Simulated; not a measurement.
C2H7BSe, SMILES CCB[SeH]: an atomisation energy, run with the DFT code, driven from Python.

The script, `tae_c2h7bse.py`:
```python
from collections import Counter

import dft as az
from ase import Atoms

SETTINGS = {
    "basis": "6-31G*",
    "xc": "b3lyp",
}


def energy_of(molecule, charge=0, unpaired=0):
    calc = (
        molecule.calculation()
        .basis(gaussian=SETTINGS["basis"])
        .functional(SETTINGS["xc"])
        .scf(lower_state_search="off")
    )
    if charge:
        calc = calc.charge(charge)
    if unpaired:
        calc = calc.spin("collinear", total=unpaired)
    report = calc.run(threads=1).report
    if report["published_state_doubts"]:
        print("  doubts:", report["published_state_doubts"])
    return report["free_energy_ev"]


def main() -> None:
    atoms = Atoms(["C", "C", "B", "Se", "H", "H", "H", "H", "H", "H", "H"], positions=[
        (-0.558, 1.2632, 0.0161),
        (-0.1054, 0.0645, 0.7324),
        (0.9241, -0.7343, -0.1606),
        (0.478, -1.5839, -1.886),
        (-1.1283, 1.0179, -0.9515),
        (-1.3235, 1.8676, 0.6537),
        (0.2648, 1.9921, -0.2318),
        (-0.9182, -0.5837, 0.962),
        (0.3857, 0.3905, 1.7272),
        (2.0631, -0.8799, 0.2714),
        (-0.0168, -2.8711, -1.1123),
    ])
    geometry = az.Crystal.molecule_from_ase(atoms)

    unpaired = {"C": 2, "B": 1, "Se": 2, "H": 1}
    counts = Counter(site.symbol for site in geometry.cartesian_sites)
    atom_energy = {s: energy_of(az.Crystal.molecule().atom(s, (0, 0, 0)), 0, unpaired[s]) for s in counts}
    whole = energy_of(geometry, 0, 0)
    for s, e in atom_energy.items():
        print(f"{s:2s} x{counts[s]}  {e:14.5f} eV")
    print(f"C2H7BSe: {whole:.5f} eV")
    split = sum(counts[s] * e for s, e in atom_energy.items()) - whole
    print(f"atomisation energy (no zero-point term): {96.485332 * split:.1f} kJ/mol, {split / sum(counts.values()):.3f} eV an atom")


if __name__ == "__main__":
    main()
```

What does it cost to take this molecule apart into atoms?

3859.5 kJ/mol from the electronic energies, without the zero-point term.

What the script printed:

```console
$ python tae_c2h7bse.py
C  x2     -1029.84974 eV
B  x1      -670.87915 eV
Se x1    -65340.92694 eV
H  x7       -13.61312 eV
C2H7BSe: -68206.79870 eV
atomisation energy (no zero-point term): 3859.5 kJ/mol, 3.636 eV an atom
```

What to keep in mind:
- These settings explore the input space; basis and method may be short of convergence.
- The geometry is a force-field or estimated start, not a minimum of this method, and the basis set is short of its limit. All parts are taken at fixed geometry, without zero-point energy.
- b3lyp holds the VWN-RPA fit, as in Gaussian; the form of ORCA and Turbomole is b3lyp5.
- The spin-orbit lowering of heavy atoms is left out.
- It ran for 3.1 s on 1 thread of Arm Neoverse V2, with other jobs on the host, peak memory 0.23 GiB.
